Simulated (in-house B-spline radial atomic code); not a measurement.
# Cm in a hard spherical wall

What does confinement do to Cm? The free system is solved first, then the same system inside hard walls. More than one configuration is followed.

The numbers are computed with in-house B-spline radial atomic code version 1 (non-relativistic r2SCAN, spin-polarised, spherical fractional occupations, point nucleus, basis-set limit), except any that are marked as measured or tabulated.

## Step 1: The atom as given

* element: curium (Z = 96)
* charge: 0
* electrons: 96
* configuration: [Rn] 5f7 6d1 7s2
* Hamiltonian: non-relativistic
* nucleus: point

Outer shells as boxes (Hund's rule):

[Rn] 5f7 6d1 7s2
```
[Rn] core
5f [↑ ][↑ ][↑ ][↑ ][↑ ][↑ ][↑ ]
6d [↑ ][  ][  ][  ][  ]
7s [↑↓]
```

Where spins are not typed, each open shell is filled with up spins first.

## Step 2: The free system

Settings, as recorded:

```ini
Z = 96
electrons = 96.0
configuration = [Rn] 5f7 6d1 7s2
hamiltonian = nr
method = r2scan
spin_polarised = True
```

From the run's result record (rounded, not every field):

```text
{
  "status": "converged",
  "scf [iteration, energy, orbital gradient]": [
    [1, -28397.7780094, 0.208],
    [2, -28397.7954028, 0.00385],
    [3, -28397.7955079, 0.00166],
    [4, -28397.7955366, 0.00105],
    [5, -28397.7955575, 0.00031],
    [6, -28397.7955611, 0.000109],
    [7, -28397.7955618, 5.85e-05],
    [8, -28397.7955621, 1.97e-05],
    [9, -28397.7955622, 6.99e-06],
    [10, -28397.7955622, 1e-06],
    [11, -28397.7955622, 2.54e-07]
  ],
  "energy [hartree]": {"total": -28397.7955622, "kinetic": 28392.3335628, "nuclear": -67360.5279484, "coulomb": 11037.9700657, "xc": -467.571242252},
  "orbitals [hartree, bohr; first row names the columns]": [
    ["name", "occ", "eps", "<r>", "<r^2>", "<1/r>", "r_max", "density_at_nucleus", "spin_orbit_zeta"],
    ["1s up", 1.0, -4037.0101, 0.015749, 0.00033132, 95.431, 0.010459, 278330.0, "-"],
    ["1s down", 1.0, -4037.0102, 0.015749, 0.00033132, 95.431, 0.010459, 278330.0, "-"],
    ["2s up", 1.0, -707.56149, 0.065797, 0.0050703, 22.683, 0.056497, 31424.0, "-"],
    ["2s down", 1.0, -707.5591, 0.065797, 0.0050702, 22.684, 0.056497, 31425.0, "-"],
    ["2p up", 3.0, -685.31909, 0.055468, 0.0037198, 22.718, 0.043721, "-", 80.283],
    ["2p down", 3.0, -685.31748, 0.055468, 0.0037197, 22.718, 0.043721, "-", 80.283],
    ["3s up", 1.0, -181.30145, 0.16321, 0.030332, 8.9751, 0.15221, 7350.1, "-"],
    ["3s down", 1.0, -181.23473, 0.16319, 0.030328, 8.9762, 0.1522, 7352.2, "-"],
    ["3p up", 3.0, -170.34599, 0.15465, 0.027625, 8.9336, 0.14253, "-", 18.324],
    ["3p down", 3.0, -170.28603, 0.15464, 0.02762, 8.9348, 0.14252, "-", 18.33],
    ["3d up", 5.0, -149.90167, 0.13383, 0.020833, 8.8818, 0.11104, "-", 3.0731],
    ["3d down", 5.0, -149.85963, 0.13381, 0.020826, 8.8831, 0.11102, "-", 3.0743],
    ["4s up", 1.0, -47.06266, 0.34508, 0.13387, 4.1067, 0.32993, 2013.4, "-"],
    ["4s down", 1.0, -47.05375, 0.34509, 0.13385, 4.1056, 0.33, 2011.9, "-"],
    ["4p up", 3.0, -41.901846, 0.34392, 0.13388, 4.0276, 0.3263, "-", 4.8369],
    ["4p down", 3.0, -41.889545, 0.34392, 0.13386, 4.0265, 0.32637, "-", 4.8328],
    ["4d up", 5.0, -32.279111, 0.33879, 0.13166, 3.878, 0.31336, "-", 0.74324],
    ["4d down", 5.0, -32.257625, 0.33877, 0.13161, 3.8769, 0.31346, "-", 0.74244],
    ["5s up", 1.0, -10.516058, 0.70718, 0.55763, 1.9162, 0.67292, 517.76, "-"],
    ["5s down", 1.0, -10.31351, 0.70416, 0.55309, 1.9277, 0.6707, 525.51, "-"],
    ["5p up", 3.0, -8.4583128, 0.73437, 0.60393, 1.828, 0.69119, "-", 1.1698],
    ["5p down", 3.0, -8.2443952, 0.73107, 0.59885, 1.8396, 0.68864, "-", 1.1887],
    ["4f up", 7.0, -18.939255, 0.3226, 0.12091, 3.654, 0.26423, "-", 0.15852],
    ["4f down", 7.0, -18.894384, 0.32254, 0.12081, 3.6534, 0.26445, "-", 0.15839],
    ["5d up", 5.0, -4.8314573, 0.8071, 0.73787, 1.6334, 0.73564, "-", 0.15186],
    ["5d down", 5.0, -4.5978769, 0.80399, 0.73332, 1.6436, 0.73224, "-", 0.15454],
    ["6s up", 1.0, -1.5542927, 1.5715, 2.7572, 0.82142, 1.4329, 99.313, "-"],
    ["6s down", 1.0, -1.4178049, 1.6117, 2.8988, 0.79494, 1.4555, 90.571, "-"],
    ["6p up", 3.0, -0.96703717, 1.7604, 3.4864, 0.72864, 1.5628, "-", 0.18818],
    ["6p down", 3.0, -0.85710264, 1.8106, 3.6887, 0.70294, 1.5921, "-", 0.1693],
    ["5f up", 7.0, -0.63846752, 1.1056, 1.4633, 1.1867, 0.87359, "-", 0.017742],
    ["6d up", 1.0, -0.15741313, 2.7278, 8.8477, 0.47558, 2.0685, "-", 0.011435],
    ["7s up", 1.0, -0.14372667, 4.3953, 21.66, 0.27945, 3.8378, 9.4579, "-"],
    ["7s down", 1.0, -0.12042061, 4.8893, 26.894, 0.24896, 4.1763, 6.7024, "-"]
  ],
  "sum_r [bohr^k]": {"-1": 701.6722, "1": 61.25659, "2": 111.4481},
  "density_at_nucleus [bohr^-3]": 639484.9,
  "spin_density_at_nucleus [bohr^-3]": 2.749041,
  "mass_velocity [hartree]": -7334.542,
  "darwin [hartree]": 5135.137
}
```

Run time: 0.7 s. Hardware: 1 thread, shared host.

Meta-GGA runs start from a PBE run whose iterations are not counted.

## Step 3: Wall at 6.16 bohr, configuration [Rn] 5f7 6d1 7s2

Changes to the settings of step 2:

```diff
@@ -6 +6,2 @@
 spin_polarised = True
+wall_radius = 6.16
```

From the record:

```text
{
  "status": "converged",
  "iterations": 9,
  "energy [hartree]": {"total": -28397.6404646, "kinetic": 28393.0410315, "nuclear": -67370.9508275, "coulomb": 11047.9528677, "xc": -467.683536412},
  "orbitals [hartree, bohr; first row names the columns]": [
    ["name", "occ", "eps", "<r>"],
    ["1s up", 1.0, -4036.9028, 0.015749],
    ["1s down", 1.0, -4036.9029, 0.015749],
    ["2s up", 1.0, -707.45505, 0.065797],
    ["2s down", 1.0, -707.45265, 0.065797],
    ["2p up", 3.0, -685.21253, 0.055468],
    ["2p down", 3.0, -685.21092, 0.055468],
    ["3s up", 1.0, -181.1954, 0.16321],
    ["3s down", 1.0, -181.12885, 0.16319],
    ["3p up", 3.0, -170.23992, 0.15465],
    ["3p down", 3.0, -170.18013, 0.15464],
    ["3d up", 5.0, -149.79559, 0.13383],
    ["3d down", 5.0, -149.75366, 0.13381],
    ["4s up", 1.0, -46.956897, 0.34508],
    ["4s down", 1.0, -46.94805, 0.34509],
    ["4p up", 3.0, -41.796073, 0.34392],
    ["4p down", 3.0, -41.783845, 0.34392],
    ["4d up", 5.0, -32.173321, 0.33879],
    ["4d down", 5.0, -32.151927, 0.33877],
    ["5s up", 1.0, -10.410851, 0.70719],
    ["5s down", 1.0, -10.208792, 0.70418],
    ["5p up", 3.0, -8.3531364, 0.73439],
    ["5p down", 3.0, -8.139746, 0.7311],
    ["4f up", 7.0, -18.833448, 0.3226],
    ["4f down", 7.0, -18.788725, 0.32255],
    ["5d up", 5.0, -4.726424, 0.80717],
    ["5d down", 5.0, -4.4934911, 0.80409],
    ["6s up", 1.0, -1.4531013, 1.5753],
    ["6s down", 1.0, -1.317656, 1.6157],
    ["6p up", 3.0, -0.86862218, 1.7714],
    ["6p down", 3.0, -0.75998317, 1.8259],
    ["5f up", 7.0, -0.53479284, 1.1084],
    ["6d up", 1.0, -0.068700789, 2.5978],
    ["7s up", 1.0, -0.027872491, 3.5652],
    ["7s down", 1.0, 0.0050920348, 3.651]
  ],
  "sum_r [bohr^k]": {"-1": 701.7807, "1": 59.16555, "2": 90.2502},
  "energy_minus_base [hartree]": 0.155097511
}
```

It took 0.44 s on 1 thread, shared host.

energy_minus_base is the energy less that of the reference run.

## Step 4: Wall at 2.99 bohr, configuration [Rn] 5f7 6d1 7s2

Changes to the settings of step 3:

```diff
@@ -6,2 +6,2 @@
 spin_polarised = True
-wall_radius = 6.16
+wall_radius = 2.99
```

From the record:

```text
{
  "status": "converged",
  "iterations": 9,
  "energy [hartree]": {"total": -28392.1299433, "kinetic": 28413.3785978, "nuclear": -67469.2543273, "coulomb": 11132.8998998, "xc": -469.154113682},
  "orbitals [hartree, bohr; first row names the columns]": [
    ["name", "occ", "eps", "<r>"],
    ["1s up", 1.0, -4035.9007, 0.015749],
    ["1s down", 1.0, -4035.9011, 0.015749],
    ["2s up", 1.0, -706.4814, 0.065798],
    ["2s down", 1.0, -706.47748, 0.065797],
    ["2p up", 3.0, -684.23471, 0.055469],
    ["2p down", 3.0, -684.23211, 0.055468],
    ["3s up", 1.0, -180.23996, 0.16321],
    ["3s down", 1.0, -180.1765, 0.1632],
    ["3p up", 3.0, -169.28363, 0.15466],
    ["3p down", 3.0, -169.22662, 0.15464],
    ["3d up", 5.0, -148.8378, 0.13384],
    ["3d down", 5.0, -148.79722, 0.13382],
    ["4s up", 1.0, -46.020666, 0.34514],
    ["4s down", 1.0, -46.012351, 0.34516],
    ["4p up", 3.0, -40.859773, 0.34399],
    ["4p down", 3.0, -40.848099, 0.344],
    ["4d up", 5.0, -31.236634, 0.3389],
    ["4d down", 5.0, -31.215857, 0.33888],
    ["5s up", 1.0, -9.5218529, 0.70841],
    ["5s down", 1.0, -9.3244688, 0.70556],
    ["5p up", 3.0, -7.4680878, 0.73624],
    ["5p down", 3.0, -7.2602348, 0.7332],
    ["4f up", 7.0, -17.895725, 0.32276],
    ["4f down", 7.0, -17.85262, 0.32271],
    ["5d up", 5.0, -3.8546805, 0.81219],
    ["5d down", 5.0, -3.6297986, 0.8096],
    ["6s up", 1.0, -0.74267323, 1.5407],
    ["6s down", 1.0, -0.59226917, 1.5604],
    ["6p up", 3.0, -0.13548821, 1.637],
    ["6p down", 3.0, -0.0024085494, 1.6566],
    ["5f up", 7.0, 0.27773971, 1.1161],
    ["6d up", 1.0, 0.89606729, 1.7948],
    ["7s up", 1.0, 2.2017164, 1.8617],
    ["7s down", 1.0, 2.3059136, 1.858]
  ],
  "sum_r [bohr^k]": {"-1": 702.8047, "1": 53.99048, "2": 61.24016},
  "energy_minus_base [hartree]": 5.66561881
}
```

Run time: 0.35 s. Hardware: 1 thread, shared host.

## Step 5: Wall at 1.45 bohr, configuration [Rn] 5f7 6d1 7s2

Changes to the settings of step 4:

```diff
@@ -6,2 +6,2 @@
 spin_polarised = True
-wall_radius = 2.99
+wall_radius = 1.45
```

From the record:

```text
{
  "status": "converged",
  "iterations": 8,
  "energy [hartree]": {"total": -28257.8473029, "kinetic": 28830.5574535, "nuclear": -68396.8165191, "coulomb": 11792.2861385, "xc": -483.874375859},
  "orbitals [hartree, bohr; first row names the columns]": [
    ["name", "occ", "eps", "<r>"],
    ["1s up", 1.0, -4026.4775, 0.015749],
    ["1s down", 1.0, -4026.4779, 0.015749],
    ["2s up", 1.0, -697.52012, 0.065812],
    ["2s down", 1.0, -697.49669, 0.065811],
    ["2p up", 3.0, -675.20389, 0.055483],
    ["2p down", 3.0, -675.1871, 0.055482],
    ["3s up", 1.0, -171.79546, 0.16338],
    ["3s down", 1.0, -171.68745, 0.16336],
    ["3p up", 3.0, -160.8017, 0.15484],
    ["3p down", 3.0, -160.70419, 0.15481],
    ["3d up", 5.0, -140.26793, 0.13403],
    ["3d down", 5.0, -140.19224, 0.134],
    ["4s up", 1.0, -38.345999, 0.34764],
    ["4s down", 1.0, -38.333456, 0.34768],
    ["4p up", 3.0, -33.18649, 0.34692],
    ["4p down", 3.0, -33.166759, 0.34694],
    ["4d up", 5.0, -23.554764, 0.34295],
    ["4d down", 5.0, -23.516304, 0.34295],
    ["5s up", 1.0, -3.6919389, 0.72655],
    ["5s down", 1.0, -3.3698982, 0.72372],
    ["5p up", 3.0, -1.700992, 0.74858],
    ["5p down", 3.0, -1.3725694, 0.746],
    ["4f up", 7.0, -10.170689, 0.32993],
    ["4f down", 7.0, -10.094274, 0.32982],
    ["5d up", 5.0, 1.8787532, 0.79062],
    ["5d down", 5.0, 2.2133303, 0.78873],
    ["6s up", 1.0, 9.0276334, 0.90928],
    ["6s down", 1.0, 9.2571967, 0.9124],
    ["6p up", 3.0, 10.533584, 0.89894],
    ["6p down", 3.0, 10.752014, 0.90184],
    ["5f up", 7.0, 6.4814062, 0.84374],
    ["6d up", 1.0, 13.432541, 0.87374],
    ["7s up", 1.0, 27.805035, 0.86123],
    ["7s down", 1.0, 27.933898, 0.86045]
  ],
  "sum_r [bohr^k]": {"-1": 712.4668, "1": 43.47288, "2": 31.87506},
  "energy_minus_base [hartree]": 139.948259
}
```

It took 0.3 s on 1 thread, shared host.

## Step 6: Wall at 6.16 bohr, configuration [Rn] 5f7 6d2 7s1

Settings, as recorded:

```ini
Z = 96
electrons = 96.0
configuration = [Rn] 5f7 6d2 7s1
hamiltonian = nr
method = r2scan
spin_polarised = True
wall_radius = 6.16
```

From the record:

```text
{
  "status": "converged",
  "iterations": 9,
  "energy [hartree]": {"total": -28397.7432005, "kinetic": 28392.8355524, "nuclear": -67377.1947862, "coulomb": 11054.4609916, "xc": -467.844958284},
  "orbitals [hartree, bohr; first row names the columns]": [
    ["name", "occ", "eps", "<r>"],
    ["1s up", 1.0, -4036.8358, 0.015749],
    ["1s down", 1.0, -4036.8357, 0.015749],
    ["2s up", 1.0, -707.387, 0.065797],
    ["2s down", 1.0, -707.38358, 0.065797],
    ["2p up", 3.0, -685.14424, 0.055468],
    ["2p down", 3.0, -685.14187, 0.055468],
    ["3s up", 1.0, -181.12753, 0.16321],
    ["3s down", 1.0, -181.06089, 0.16319],
    ["3p up", 3.0, -170.17204, 0.15465],
    ["3p down", 3.0, -170.11212, 0.15464],
    ["3d up", 5.0, -149.72773, 0.13383],
    ["3d down", 5.0, -149.68532, 0.13381],
    ["4s up", 1.0, -46.88907, 0.34508],
    ["4s down", 1.0, -46.879678, 0.34509],
    ["4p up", 3.0, -41.728305, 0.34392],
    ["4p down", 3.0, -41.715431, 0.34391],
    ["4d up", 5.0, -32.105661, 0.33879],
    ["4d down", 5.0, -32.08343, 0.33877],
    ["5s up", 1.0, -10.342722, 0.70711],
    ["5s down", 1.0, -10.139015, 0.70414],
    ["5p up", 3.0, -8.2847411, 0.73428],
    ["5p down", 3.0, -8.0697922, 0.731],
    ["4f up", 7.0, -18.765879, 0.3226],
    ["4f down", 7.0, -18.720357, 0.32254],
    ["5d up", 5.0, -4.6574122, 0.807],
    ["5d down", 5.0, -4.4226388, 0.80375],
    ["6s up", 1.0, -1.3892525, 1.585],
    ["6s down", 1.0, -1.2401772, 1.6225],
    ["6p up", 3.0, -0.8117974, 1.7942],
    ["6p down", 3.0, -0.6851272, 1.8296],
    ["5f up", 7.0, -0.46654141, 1.1139],
    ["6d up", 2.0, -0.039012978, 2.678],
    ["7s up", 1.0, -0.019974512, 3.5724]
  ],
  "sum_r [bohr^k]": {"-1": 701.8458, "1": 58.41103, "2": 85.11757},
  "energy_minus_base [hartree]": 0.0523616927
}
```

It took 0.37 s on 1 thread, shared host.

## Step 7: Wall at 2.99 bohr, configuration [Rn] 5f7 6d2 7s1

Changes to the settings of step 6:

```diff
@@ -6,2 +6,2 @@
 spin_polarised = True
-wall_radius = 6.16
+wall_radius = 2.99
```

From the record:

```text
{
  "status": "converged",
  "iterations": 9,
  "energy [hartree]": {"total": -28393.6060142, "kinetic": 28409.5579341, "nuclear": -67466.4026768, "coulomb": 11132.616318, "xc": -469.377589434},
  "orbitals [hartree, bohr; first row names the columns]": [
    ["name", "occ", "eps", "<r>"],
    ["1s up", 1.0, -4035.919, 0.015749],
    ["1s down", 1.0, -4035.9173, 0.015749],
    ["2s up", 1.0, -706.49219, 0.065798],
    ["2s down", 1.0, -706.48455, 0.065797],
    ["2p up", 3.0, -684.24548, 0.055469],
    ["2p down", 3.0, -684.23968, 0.055468],
    ["3s up", 1.0, -180.24938, 0.16321],
    ["3s down", 1.0, -180.18402, 0.1632],
    ["3p up", 3.0, -169.29319, 0.15466],
    ["3p down", 3.0, -169.23406, 0.15464],
    ["3d up", 5.0, -148.84751, 0.13384],
    ["3d down", 5.0, -148.80399, 0.13382],
    ["4s up", 1.0, -46.029436, 0.34514],
    ["4s down", 1.0, -46.017379, 0.34514],
    ["4p up", 3.0, -40.868839, 0.34399],
    ["4p down", 3.0, -40.852925, 0.34398],
    ["4d up", 5.0, -31.246164, 0.33889],
    ["4d down", 5.0, -31.220371, 0.33886],
    ["5s up", 1.0, -9.5297692, 0.70817],
    ["5s down", 1.0, -9.3197979, 0.70526],
    ["5p up", 3.0, -7.475265, 0.73595],
    ["5p down", 3.0, -7.2544344, 0.73265],
    ["4f up", 7.0, -17.90559, 0.32276],
    ["4f down", 7.0, -17.857331, 0.32268],
    ["5d up", 5.0, -3.8602377, 0.81174],
    ["5d down", 5.0, -3.619377, 0.80817],
    ["6s up", 1.0, -0.74416927, 1.5421],
    ["6s down", 1.0, -0.56091032, 1.5582],
    ["6p up", 3.0, -0.13850106, 1.6389],
    ["6p down", 3.0, 0.032912159, 1.6501],
    ["5f up", 7.0, 0.27475621, 1.1159],
    ["6d up", 2.0, 0.88949652, 1.7972],
    ["7s up", 1.0, 2.1877392, 1.8606]
  ],
  "sum_r [bohr^k]": {"-1": 702.775, "1": 53.90204, "2": 60.74687},
  "energy_minus_base [hartree]": 4.18954799
}
```

Run time: 0.34 s. Hardware: 1 thread, shared host.

## Step 8: Wall at 1.45 bohr, configuration [Rn] 5f7 6d2 7s1

Changes to the settings of step 7:

```diff
@@ -6,2 +6,2 @@
 spin_polarised = True
-wall_radius = 2.99
+wall_radius = 1.45
```

From the record:

```text
{
  "status": "converged",
  "iterations": 8,
  "energy [hartree]": {"total": -28272.5041486, "kinetic": 28803.6784274, "nuclear": -68382.6009407, "coulomb": 11790.8154549, "xc": -484.397090247},
  "orbitals [hartree, bohr; first row names the columns]": [
    ["name", "occ", "eps", "<r>"],
    ["1s up", 1.0, -4026.5549, 0.015749],
    ["1s down", 1.0, -4026.5428, 0.015749],
    ["2s up", 1.0, -697.55457, 0.065812],
    ["2s down", 1.0, -697.50363, 0.065811],
    ["2p up", 3.0, -675.23711, 0.055483],
    ["2p down", 3.0, -675.19706, 0.055481],
    ["3s up", 1.0, -171.8226, 0.16339],
    ["3s down", 1.0, -171.70202, 0.16336],
    ["3p up", 3.0, -160.82944, 0.15485],
    ["3p down", 3.0, -160.71807, 0.15481],
    ["3d up", 5.0, -140.29684, 0.13403],
    ["3d down", 5.0, -140.20083, 0.134],
    ["4s up", 1.0, -38.372236, 0.34765],
    ["4s down", 1.0, -38.33359, 0.34762],
    ["4p up", 3.0, -33.214749, 0.34692],
    ["4p down", 3.0, -33.165746, 0.34688],
    ["4d up", 5.0, -23.586239, 0.34296],
    ["4d down", 5.0, -23.513448, 0.34288],
    ["5s up", 1.0, -3.7165586, 0.72592],
    ["5s down", 1.0, -3.3670728, 0.72399],
    ["5p up", 3.0, -1.7243203, 0.74801],
    ["5p down", 3.0, -1.3670595, 0.74629],
    ["4f up", 7.0, -10.20413, 0.32994],
    ["4f down", 7.0, -10.093145, 0.32969],
    ["5d up", 5.0, 1.8565327, 0.79023],
    ["5d down", 5.0, 2.2244118, 0.78906],
    ["6s up", 1.0, 8.9796177, 0.90996],
    ["6s down", 1.0, 9.2535131, 0.91141],
    ["6p up", 3.0, 10.483017, 0.89953],
    ["6p down", 3.0, 10.7554, 0.90049],
    ["5f up", 7.0, 6.4579305, 0.84367],
    ["6d up", 2.0, 13.378729, 0.87414],
    ["7s up", 1.0, 27.75851, 0.8612]
  ],
  "sum_r [bohr^k]": {"-1": 712.3188, "1": 43.48103, "2": 31.88333},
  "energy_minus_base [hartree]": 125.291414
}
```

It took 0.29 s on 1 thread, shared host.

(Part 1 of 2 ends here.)
